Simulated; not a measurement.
# ReP3: a trial structure relaxed, part 2 of 2

The task: take a trial cell of ReP3 to zero force and stress.

DFT PBE, scalar-relativistic, plane waves, PAW. The steps go on from the part before.

## (4) Spin check on a coarse mesh

Contents of input.yaml:

```yaml
crystal:
  lattice:
    - [-2.4565421097, 2.4565421097, 2.4565421097]
    - [2.4565421097, -2.4565421097, 2.4565421097]
    - [2.4565421097, 2.4565421097, -2.4565421097]
  atoms:
    - { symbol: Re, position: [0.0, 0.0, 0.0], spin: 1.0 }
    - { symbol: P, position: [0.0, 0.5, 0.5] }
    - { symbol: P, position: [0.5, 0.0, 0.5] }
    - { symbol: P, position: [0.5, 0.5, 0.0] }
basis:
  ecutwfc: 420
kpoints:
  mp_grid: { grid: [6, 6, 6] }
hamiltonian:
  xc: pbe
scf:
  occupations: { method: gaussian, width: 0.1 }
  lower_state_search: "off"
output:
  forces: true
  stress: true
  eigenvalues: true
  populations: true
magnetization:
  spin_polarized: true
```

Command:

```bash
$ dft run input.yaml --threads 1 --pin off --max-ram 2048MiB --backend cpu --events-out ev --progress --plain --runs-dir out
```

The log of the run, shortened:

```text
[...]
SCF converged after 16 iterations
Magnetization: -0.0000 μB (15.0000 up, 15.0000 down)
Absolute magnetization: 0.0000 μB (∫|ρ↑−ρ↓|, with the PAW one-centre terms)
Spin contamination: 0.0000 ħ² per cell (⟨S²⟩ above its minimum at these occupations)
Per-site moments (μB) at R_I (Å): [(4.4817142833973466e-7, 1.0133236202512501), (-1.48248950643039e-7, 1.0133236202512501), (-1.482489505805672e-7, 1.0133236202512501), (-1.4824895062988877e-7, 1.0133236202512501)]
Free energy (F): -13133.816735 eV
[...]
E sigma→0 (E₀):  -13133.809057 eV
Entropy (-TS):   -0.015356 eV (-3.839 meV/atom)
Fermi energy:    13.705336 eV
[...]
--- Forces (eV/Å), atoms counted from 1 ---
  atom   1  Re    -0.00000000     0.00000000     0.00000000
  atom   2  P      0.00000000    -0.00000000    -0.00000000
  atom   3  P      0.00000000    -0.00000000    -0.00000000
  atom   4  P      0.00000000    -0.00000000     0.00000000
[...]
--- Stress (GPa, compression-positive) ---
       -0.166907       0.000000       0.000000
        0.000000      -0.166907       0.000000
        0.000000      -0.000000      -0.166907
  P = ⅓ Tr σ = -0.1669 GPa (-1.669 kbar)
--- Band table (eV; the first three rows and the last of 32) ---
  k-point 0 ↑: bands = ["-65.9283", "-27.8766", "-27.8766", "-27.8766", "-1.5235", "5.5697", "5.5697", "8.6611", "8.6611", "8.6611", "11.1206", "11.1206", "11.1206", "12.0195", "12.0195", "12.0195", "14.2467", "14.2467", "16.3435", "20.7537"]
[...]
--- Löwdin populations: 4 sites ---
  site symbol       q [e]    m [muB]
     0     Re     14.7601     0.0000
     1      P      4.9456    -0.0000
     2      P      4.9456    -0.0000
     3      P      4.9456    -0.0000
  spilling = 0.013442 (of n_electrons = 30.000000)
```

It took 3.7 s on 1 thread of Arm Neoverse V2, shared host; peak memory 0.31 GiB.

Per atom:

| atom | Löwdin electrons |
| --- | --- |
| Re1 | 14.76 |
| P2 | 4.95 |
| P3 | 4.95 |
| P4 | 4.95 |

The Löwdin counts miss 0.40 of the 30 electrons, which the atomic orbitals do not span, so they are no charges.

The same cell is solved with trial moments on Re. The largest site moment that stays is 0.00 μB and the cell's total 0.00 μB. The workflow keeps spin only above 0.25 μB on a site, so the next run goes without spin.

## (5) Final relaxation

The end of the coarse run is made exact in the group found at a tolerance of 0.06 Å and reduced to its primitive cell.

Contents of input.yaml:

```yaml
crystal:
  lattice:
    - [-2.4565421097, 2.4565421097, 2.4565421097]
    - [2.4565421097, -2.4565421097, 2.4565421097]
    - [2.4565421097, 2.4565421097, -2.4565421097]
  atoms:
    - { symbol: Re, position: [0.0, 0.0, 0.0] }
    - { symbol: P, position: [0.0, 0.5, 0.5] }
    - { symbol: P, position: [0.5, 0.0, 0.5] }
    - { symbol: P, position: [0.5, 0.5, 0.0] }
basis:
  ecutwfc: 420
kpoints:
  mp_grid: { grid: [14, 14, 14] }
hamiltonian:
  xc: pbe
scf:
  occupations: { method: gaussian, width: 0.1 }
output:
  forces: true
  stress: true
  eigenvalues: true
relax:
  adjacent_minimum: "off"
  f_tol: 0.01
  max_steps: 80
  cell: { stress_tol: 0.05 }
```

Command:

```bash
$ dft run input.yaml --threads 1 --pin off --max-ram 2048MiB --backend cpu --events-out ev --progress --plain --runs-dir out
```

The log of the run, shortened:

```text
Warning: RAYON_NUM_THREADS=1 ignored (pool sized by the plan → 1); use --threads N
[...]
Pseudopotentials: kind: paw
Pseudopotential: Re, paw, valence charge 15, recommended cutoff 420 eV (normal), Re.paw
Pseudopotential: P, paw, valence charge 5, recommended cutoff 420 eV (normal), P.paw
Functional definition: PBE
[...]
Crystal: 4 atoms, lattice volume = 59.297 Å³
Basis set: ecut = 420 eV, 1157 PW (Γ), exchange–correlation on 60×60×60 points (8 copies of the dense FFT grid, shifted against one another)
Bands: 19, of which v1, the nominal top of the filled ones, is band 15 counted from 1 (14 counted from 0)
Symmetry: 48 space group operations
Space group: Im-3m (ITA 229), of the structure as read, at distance tolerance 3.9e-5 Å
k-points: 104 of 2744
[...]
SCF iter   1: F=—  HF=-13133.857255 eV  |F-HF|=—  |Δ(HF+E_count)|=         —  Δρ=5.55e-3  dr2=3.47e-2  ethr=1.77e-3  ⟨swp⟩=5.4  Hψ=9942  notcnv=0
[...]
--- Stress (GPa, compression-positive) ---
        0.028962       0.000000       0.000000
        0.000000       0.028962       0.000000
        0.000000      -0.000000       0.028962
  P = ⅓ Tr σ = 0.0290 GPa (0.290 kbar)
--- Band table (eV; the first three rows and the last of 104) ---
  k-point 0: bands = ["-65.8835", "-27.8341", "-27.8341", "-27.8341", "-1.5282", "5.5717", "5.5717", "8.6499", "8.6499", "8.6499", "11.1385", "11.1385", "11.1385", "12.0256", "12.0256", "12.0256", "14.2670", "14.2670", "16.3544"]
[...]
--- Relaxed structure (1 steps of the walk, 1 accepted, 1 SCFs on fresh bases) ---
  F+E_penalty+E_count = -13133.85427762 eV   max|allowed force component| = 4.009e-30 eV/Å   (the final SCF, on the basis selected at the relaxed cell)
  cell:  # Å, volume = 59.2970 Å³
    - [-2.4565421097, 2.4565421097, 2.4565421097]
    - [2.4565421097, -2.4565421097, 2.4565421097]
    - [2.4565421097, 2.4565421097, -2.4565421097]
  atoms:
    - { symbol: Re, position: [0.0, 0.0, 0.0] }
    - { symbol: P, position: [0.0, 0.5, 0.5] }
    - { symbol: P, position: [0.5, 0.0, 0.5] }
    - { symbol: P, position: [0.5, 0.5, 0.0] }
```

Wall time 11 s (1 thread of Arm Neoverse V2, shared host); peak memory 0.4 GiB.

Step by step:

| step | energy from step 1 (eV/cell) | largest force component (eV/Å) | pressure (GPa) | volume (Å³) |
| --- | --- | --- | --- | --- |
| 1 | 0.0000 | 0.0000 | 0.03 | 59.30 |
| 2 | 0.0000 | 0.0000 | 0.03 | 59.30 |

Step 1 is the start. Step 2 repeats the geometry before it on a plane-wave basis chosen anew for that cell, so its energy need not be comparable with the rows above.

Lengths and angles in the start's conventional setting:

|  | before | after | change |
| --- | --- | --- | --- |
| a (Å) | 4.913 | 4.913 | 0.0 % |
| b (Å) | 4.913 | 4.913 | 0.0 % |
| c (Å) | 4.913 | 4.913 | 0.0 % |
| volume (Å³/atom) | 14.82 | 14.82 | 0.0 % |
| shortest distance (Å) | 2.457 | 2.457 | 0.0 % |
| space group (0.01 Å) | Im-3m | Im-3m | same |

The run keeps the 48 symmetry operations of the start, so it could not have lowered the symmetry.

## (6) What came out

This closing draws on all 2 parts. Changes of volume or cell count from the first structure of part 1.

| quantity | value |
| --- | --- |
| symmetry at the end (tolerance 0.05 Å) | space group Im-3m (No. 229) |
| conventional cell | a = 4.913 Å, b = 4.913 Å, c = 4.913 Å, α = 90.00°, β = 90.00°, γ = 90.00° |
| volume | 14.82 Å³/atom |
| energy over the elements, black P | +0.31 eV/atom |
| gap on the mesh | none (metal) |

The space group Im-3m (No. 229) is kept, and the volume per atom shrinks by 16.8 % from the first guess. With a positive formation energy it can't be a ground state. No finished test with a distortion of lower symmetry is shown, so the end may be a saddle point. Spin-orbit coupling is left out for Re. Other magnetic orders were not searched.
